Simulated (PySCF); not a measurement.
# C₂H₄F₂GeO, a complex of two parts: NMR shifts

Wanted: the NMR shifts for `[F][Ge][F]` with `C1CO1`.

Programs: PySCF 2.14.0. All values are calculated, for the isolated system unless a continuum is named. Atoms count from 0, parts from 1.

### Step 1. The system as given

10 atoms, charge 0, multiplicity 1; geometry: GFN2-xTB, MD frame. Parts: 1 = atoms 0–2, `[F][Ge][F]`, charge 0; 2 = atoms 3–9, `C1CO1`, charge 0.

### Step 2. Nuclear shieldings: 500 fs

What the job is given:

```
{"job": {"kind": "nmr", "xc": "PBE0", "basis": "pcSseg-1", "pop": false}, "charge": 0, "multiplicity": 1, "parts": [{"atoms": "0-2", "charge": 0, "multiplicity": 1}, {"atoms": "3-9", "charge": 0, "multiplicity": 1}]}
F     -2.271591    -0.998935    -0.712878
Ge    -1.409697    -0.681725    -2.303341
F     -1.177866     1.036761    -1.901713
C      1.131482    -0.614033     0.385071
C      1.487781     0.383626    -0.598886
O      1.015627    -0.891790    -1.027722
H      1.876358    -1.254005     0.867414
H      0.225342    -0.386230     0.859369
H      0.727809     1.170355    -0.857165
H      2.512420     0.672118    -0.878337
```

Method: GIAO PBE0/pcSseg-1 NMR shielding, non-relativistic, gas phase.

Launch:

```bash
> OMP_NUM_THREADS=1 python cluster_run.py task.json out
```

This one command runs all jobs of the session in turn.

Log:

```text
coarse grid: 43448 points
cycle   1  E = -2429.4779189295  dE = -2.514e-01  |g| = 1.280e+00  |ddm| = 2.689e+00
cycle   2  E = -2428.8921851146  dE =  5.857e-01  |g| = 2.260e+00  |ddm| = 1.916e+00
cycle   3  E = -2429.6779955119  dE = -7.858e-01  |g| = 2.684e-01  |ddm| = 1.314e+00
cycle   4  E = -2429.6869216657  dE = -8.926e-03  |g| = 1.166e-01  |ddm| = 1.857e-01
cycle   5  E = -2429.6884552695  dE = -1.534e-03  |g| = 4.531e-02  |ddm| = 7.498e-02
cycle   6  E = -2429.6887754564  dE = -3.202e-04  |g| = 7.282e-03  |ddm| = 2.583e-02
cycle   7  E = -2429.6887832624  dE = -7.806e-06  |g| = 8.405e-04  |ddm| = 5.486e-03
final grid: 91360 points
cycle   8  E = -2429.6887316393  dE =  2.090e-08  |g| = 1.212e-03  |ddm| = 1.396e-03
cycle   9  E = -2429.6887311532  dE =  4.861e-07  |g| = 2.119e-03  |ddm| = 1.682e-03
cycle  10  E = -2429.6887318761  dE = -7.229e-07  |g| = 1.298e-04  |ddm| = 1.082e-03
cycle  11  E = -2429.6887318789  dE = -2.804e-09  |g| = 1.964e-05  |ddm| = 8.498e-05
cycle  12  E = -2429.6887318789  dE = -6.548e-11  |g| = 7.826e-06  |ddm| = 1.675e-05
converged SCF energy = -2429.6887318789

GIAO shielding tensors (ppm)
atom      isotropic    diamagn.    paramagn.     s11        s22        s33       span
  0 F      131.465     480.126    -348.661   -150.168    160.794    383.769    533.937
  1 Ge    1452.691    2752.717   -1300.026   1169.861   1329.846   1858.366    688.505
  2 F      160.738     480.354    -319.616    -75.865    193.985    364.095    439.959
  3 C      144.605     250.367    -105.762     94.556    161.820    177.440     82.884
  4 C      140.423     253.587    -113.164     92.197    156.975    172.098     79.900
  5 O      334.826     394.497     -59.672    167.641    386.430    450.406    282.764
  6 H       28.446      28.445       0.001     22.738     25.334     37.267     14.529
  7 H       29.649      33.015      -3.366     23.846     28.876     36.225     12.379
  8 H       27.186      30.727      -3.542     20.191     27.431     33.936     13.745
  9 H       28.354      28.583      -0.229     23.342     25.145     36.577     13.235

== part 1 alone, relaxed ==
coarse grid: 18016 points
cycle   1  E = -2275.8998376462  dE = -6.481e-01  |g| = 1.202e+00  |ddm| = 1.537e+00
cycle   2  E = -2275.2424403981  dE =  6.574e-01  |g| = 2.302e+00  |ddm| = 1.799e+00
cycle   3  E = -2276.0676060603  dE = -8.252e-01  |g| = 2.728e-01  |ddm| = 1.264e+00
cycle   4  E = -2276.0777942165  dE = -1.019e-02  |g| = 8.253e-02  |ddm| = 1.644e-01
cycle   5  E = -2276.0783703447  dE = -5.761e-04  |g| = 9.221e-03  |ddm| = 4.484e-02
cycle   6  E = -2276.0783860470  dE = -1.570e-05  |g| = 9.590e-04  |ddm| = 8.192e-03
cycle   7  E = -2276.0783860636  dE = -1.665e-08  |g| = 9.673e-04  |ddm| = 1.032e-03
final grid: 36248 points
cycle   8  E = -2276.0784096198  dE =  2.738e-07  |g| = 1.820e-03  |ddm| = 1.401e-03
cycle   9  E = -2276.0784082954  dE =  1.324e-06  |g| = 3.448e-03  |ddm| = 2.488e-03
cycle  10  E = -2276.0784101356  dE = -1.840e-06  |g| = 4.170e-05  |ddm| = 1.619e-03
cycle  11  E = -2276.0784101357  dE = -1.419e-10  |g| = 1.374e-05  |ddm| = 2.784e-05
converged SCF energy = -2276.0784101357

GIAO shielding tensors (ppm)
atom      isotropic    diamagn.    paramagn.     s11        s22        s33       span
  0 F       72.232     478.341    -406.109   -289.091    163.108    342.679    631.770
  1 Ge    1348.257    2752.892   -1404.635    986.324   1301.543   1756.902    770.579
  2 F       72.284     478.344    -406.060   -288.959    163.166    342.644    631.603

== part 2 alone, relaxed ==
coarse grid: 5744 points
cycle   1  E = -153.5179939058  dE =  4.660e-01  |g| = 5.043e-01  |ddm| = 2.210e+00
cycle   2  E = -153.4465923095  dE =  7.140e-02  |g| = 8.110e-01  |ddm| = 8.773e-01
cycle   3  E = -153.5661259066  dE = -1.195e-01  |g| = 4.766e-02  |ddm| = 5.544e-01
cycle   4  E = -153.5665236840  dE = -3.978e-04  |g| = 1.776e-02  |ddm| = 3.712e-02
cycle   5  E = -153.5665949591  dE = -7.128e-05  |g| = 4.506e-03  |ddm| = 1.431e-02
cycle   6  E = -153.5665990806  dE = -4.122e-06  |g| = 1.459e-04  |ddm| = 3.120e-03
final grid: 55112 points
cycle   7  E = -153.5951378323  dE = -1.070e-05  |g| = 9.506e-03  |ddm| = 1.356e-02
cycle   8  E = -153.5951160759  dE =  2.176e-05  |g| = 1.463e-02  |ddm| = 1.164e-02
cycle   9  E = -153.5951540517  dE = -3.798e-05  |g| = 1.104e-03  |ddm| = 7.527e-03
cycle  10  E = -153.5951543129  dE = -2.611e-07  |g| = 8.789e-05  |ddm| = 8.232e-04
cycle  11  E = -153.5951543146  dE = -1.696e-09  |g| = 1.367e-05  |ddm| = 6.821e-05
cycle  12  E = -153.5951543146  dE = -3.874e-11  |g| = 2.642e-06  |ddm| = 1.207e-05
converged SCF energy = -153.5951543146

GIAO shielding tensors (ppm)
atom      isotropic    diamagn.    paramagn.     s11        s22        s33       span
  0 C      148.558     249.532    -100.974     94.838    161.946    188.888     94.050
  1 C      148.556     249.533    -100.977     94.835    161.937    188.897     94.062
  2 O      348.898     393.768     -44.870    193.804    409.405    443.487    249.683
  3 H       29.282      29.537      -0.255     23.606     26.780     37.460     13.854
  4 H       29.283      29.536      -0.253     23.611     26.778     37.459     13.848
  5 H       29.281      29.535      -0.254     23.610     26.778     37.457     13.847
  6 H       29.284      29.540      -0.256     23.607     26.783     37.463     13.856
```

It took 18 s on 1 thread of Arm Neoverse V2, shared host; peak memory 0.67 GiB.

Shifts follow as δ = σ(reference) − σ, with reference shieldings (ppm) from runs at the same level and on the same kind of geometry: ¹H TMS 31.72, ¹³C TMS 186.9, ¹⁹F CFCl3 170.9, ¹⁷O H2O 336.1, ⁷³Ge GeMe4 1331. The references are single molecules in the gas phase, so shifts against H2O, NH3, PH3, H3PO4 or CFCl3 are not on the usual liquid scales and can be off by tens of ppm. Each atom is listed at this fixed geometry, with no averaging over motion; a spectrum would average atoms that exchange fast.

| atoms | environment | σ (ppm) | δ (ppm) |
| --- | --- | --- | --- |
| C4 | carbon bonded to C, O, 2 H | 140.4 | 46.5 |
| C3 | carbon bonded to C, O, 2 H | 144.6 | 42.3 |
| H8 | hydrogen on a carbon bonded to C, O | 27.19 | 4.53 |
| H9 | hydrogen on a carbon bonded to C, O | 28.35 | 3.36 |
| H6 | hydrogen on a carbon bonded to C, O | 28.45 | 3.27 |
| H7 | hydrogen on a carbon bonded to C, O | 29.65 | 2.07 |
| F0 | fluorine bonded to Ge | 131.5 | 39.5 |
| F2 | fluorine bonded to Ge | 160.7 | 10.2 |
| Ge1 | germanium bonded to 2 F | 1453 | -122 |
| O5 | oxygen bonded to 2 C | 334.8 | 1.3 |

Ring of atoms C3, C4, O5: NICS(0) -46.5, NICS(1) -6.1, NICS(1)zz -22.5 ppm (means of both faces).

In rings of three or four atoms NICS is ruled by the nearby σ bonds, so it says little on aromaticity.

### Step 3. Nuclear shieldings: 800 fs

What the job is given:

```
{"job": {"kind": "nmr", "xc": "PBE0", "basis": "pcSseg-1", "pop": false}, "charge": 0, "multiplicity": 1, "parts": [{"atoms": "0-2", "charge": 0, "multiplicity": 1}, {"atoms": "3-9", "charge": 0, "multiplicity": 1}]}
F     -1.285802    -1.394879    -0.325328
Ge    -0.714237    -0.962563    -2.017216
F     -1.427562     0.697181    -1.996805
C      1.199908    -0.457591     0.840676
C      1.358628     0.810072     0.092235
O      1.299685    -0.481601    -0.533903
H      1.991938    -0.835132     1.385231
H      0.213263    -0.750486     1.276622
H      0.404161     1.345564    -0.136351
H      2.259088     1.458549     0.118400
```

Method: GIAO PBE0/pcSseg-1 NMR shielding, non-relativistic, gas phase.

Log:

```text
coarse grid: 43448 points
cycle   1  E = -2429.4808413410  dE = -2.278e-01  |g| = 1.271e+00  |ddm| = 2.697e+00
cycle   2  E = -2428.9275320724  dE =  5.533e-01  |g| = 2.221e+00  |ddm| = 1.888e+00
cycle   3  E = -2429.6765835813  dE = -7.491e-01  |g| = 2.599e-01  |ddm| = 1.290e+00
cycle   4  E = -2429.6850206017  dE = -8.437e-03  |g| = 1.082e-01  |ddm| = 1.820e-01
cycle   5  E = -2429.6863685303  dE = -1.348e-03  |g| = 4.114e-02  |ddm| = 7.141e-02
cycle   6  E = -2429.6866456925  dE = -2.772e-04  |g| = 6.741e-03  |ddm| = 2.423e-02
cycle   7  E = -2429.6866525256  dE = -6.833e-06  |g| = 5.905e-04  |ddm| = 5.294e-03
final grid: 91360 points
cycle   8  E = -2429.6867407148  dE = -1.026e-07  |g| = 6.792e-04  |ddm| = 1.297e-03
cycle   9  E = -2429.6867406266  dE =  8.813e-08  |g| = 1.002e-03  |ddm| = 8.509e-04
cycle  10  E = -2429.6867407889  dE = -1.623e-07  |g| = 1.116e-04  |ddm| = 5.196e-04
cycle  11  E = -2429.6867407907  dE = -1.764e-09  |g| = 1.597e-05  |ddm| = 6.801e-05
cycle  12  E = -2429.6867407907  dE = -5.957e-11  |g| = 3.887e-06  |ddm| = 1.402e-05
converged SCF energy = -2429.6867407907

GIAO shielding tensors (ppm)
atom      isotropic    diamagn.    paramagn.     s11        s22        s33       span
  0 F      176.307     479.861    -303.554    -23.925    171.914    380.931    404.856
  1 Ge    1478.602    2752.731   -1274.129   1237.670   1331.294   1866.842    629.172
  2 F      142.631     480.403    -337.772   -128.847    171.483    385.256    514.103
  3 C      148.051     250.973    -102.923     98.823    164.330    181.000     82.177
  4 C      145.747     254.416    -108.670     89.349    157.945    189.945    100.597
  5 O      326.507     394.703     -68.196    168.722    380.603    430.196    261.474
  6 H       30.242      30.420      -0.178     24.662     26.769     39.293     14.631
  7 H       27.413      30.237      -2.824     21.014     27.912     33.314     12.300
  8 H       28.216      31.538      -3.322     21.200     28.585     34.863     13.663
  9 H       28.150      28.329      -0.180     23.273     24.642     36.534     13.261
```

Run time: 14 s. Hardware: 1 thread of Arm Neoverse V2, shared host; peak memory 0.71 GiB.

In short: δ C4 41.2, C3 38.9, F2 28.3, F0 -5.4, H7 4.30, H9 3.57 ppm.

### Step 4. NMR shieldings: 1100 fs

What the job is given:

```
{"job": {"kind": "nmr", "xc": "PBE0", "basis": "pcSseg-1", "pop": false}, "charge": 0, "multiplicity": 1, "parts": [{"atoms": "0-2", "charge": 0, "multiplicity": 1}, {"atoms": "3-9", "charge": 0, "multiplicity": 1}]}
F     -1.924962    -0.892576    -0.565376
Ge    -0.911157    -0.868081    -2.090999
F     -0.813591     1.048271    -2.200494
C      0.854392    -0.125282     0.719728
C      1.278101     0.778116    -0.393217
O      0.783480    -0.502243    -0.616320
H      1.646008    -0.583215     1.248099
H     -0.067884     0.084700     1.206821
H      0.582236     1.584606    -0.587013
H      2.329583     0.978888    -0.554907
```

With the program's defaults for keys left out, this is: GIAO PBE0/pcSseg-1 NMR shielding, non-relativistic, gas phase.

Log:

```text
coarse grid: 43448 points
cycle   1  E = -2429.4805924541  dE = -1.637e-01  |g| = 1.272e+00  |ddm| = 2.693e+00
cycle   2  E = -2428.8344443726  dE =  6.461e-01  |g| = 2.330e+00  |ddm| = 1.959e+00
cycle   3  E = -2429.6722950584  dE = -8.379e-01  |g| = 3.145e-01  |ddm| = 1.397e+00
cycle   4  E = -2429.6848930514  dE = -1.260e-02  |g| = 1.355e-01  |ddm| = 2.288e-01
cycle   5  E = -2429.6872963178  dE = -2.403e-03  |g| = 4.660e-02  |ddm| = 8.738e-02
cycle   6  E = -2429.6876244387  dE = -3.281e-04  |g| = 8.009e-03  |ddm| = 2.623e-02
cycle   7  E = -2429.6876335410  dE = -9.102e-06  |g| = 2.360e-03  |ddm| = 6.808e-03
final grid: 91360 points
cycle   8  E = -2429.6876187281  dE =  1.782e-06  |g| = 4.203e-03  |ddm| = 3.487e-03
cycle   9  E = -2429.6876124512  dE =  6.277e-06  |g| = 7.574e-03  |ddm| = 6.060e-03
cycle  10  E = -2429.6876215399  dE = -9.089e-06  |g| = 1.421e-04  |ddm| = 3.889e-03
cycle  11  E = -2429.6876215430  dE = -3.067e-09  |g| = 3.429e-05  |ddm| = 9.481e-05
cycle  12  E = -2429.6876215432  dE = -1.719e-10  |g| = 1.133e-05  |ddm| = 2.366e-05
converged SCF energy = -2429.6876215432

GIAO shielding tensors (ppm)
atom      isotropic    diamagn.    paramagn.     s11        s22        s33       span
  0 F      183.465     480.155    -296.690    -11.835    172.104    390.125    401.960
  1 Ge    1514.163    2752.459   -1238.295   1317.500   1334.029   1890.961    573.461
  2 F      168.488     478.964    -310.476    -45.679    171.394    379.748    425.427
  3 C      149.774     250.073    -100.299     98.042    166.637    184.642     86.601
  4 C      151.591     253.842    -102.251     96.216    163.899    194.657     98.441
  5 O      315.747     398.039     -82.292    176.128    374.399    396.715    220.588
  6 H       29.853      30.131      -0.279     23.938     26.004     39.617     15.679
  7 H       29.034      31.574      -2.540     23.203     28.221     35.677     12.475
  8 H       27.992      31.239      -3.248     21.761     27.750     34.463     12.702
  9 H       29.313      29.584      -0.271     23.685     25.399     38.854     15.168
```

It took 14 s on 1 thread of Arm Neoverse V2, shared host; peak memory 0.82 GiB.

In short: δ C3 37.2, C4 35.3, F2 2.5, F0 -12.5, H8 3.73, H7 2.68 ppm.

(Continued in part 2 of 2.)
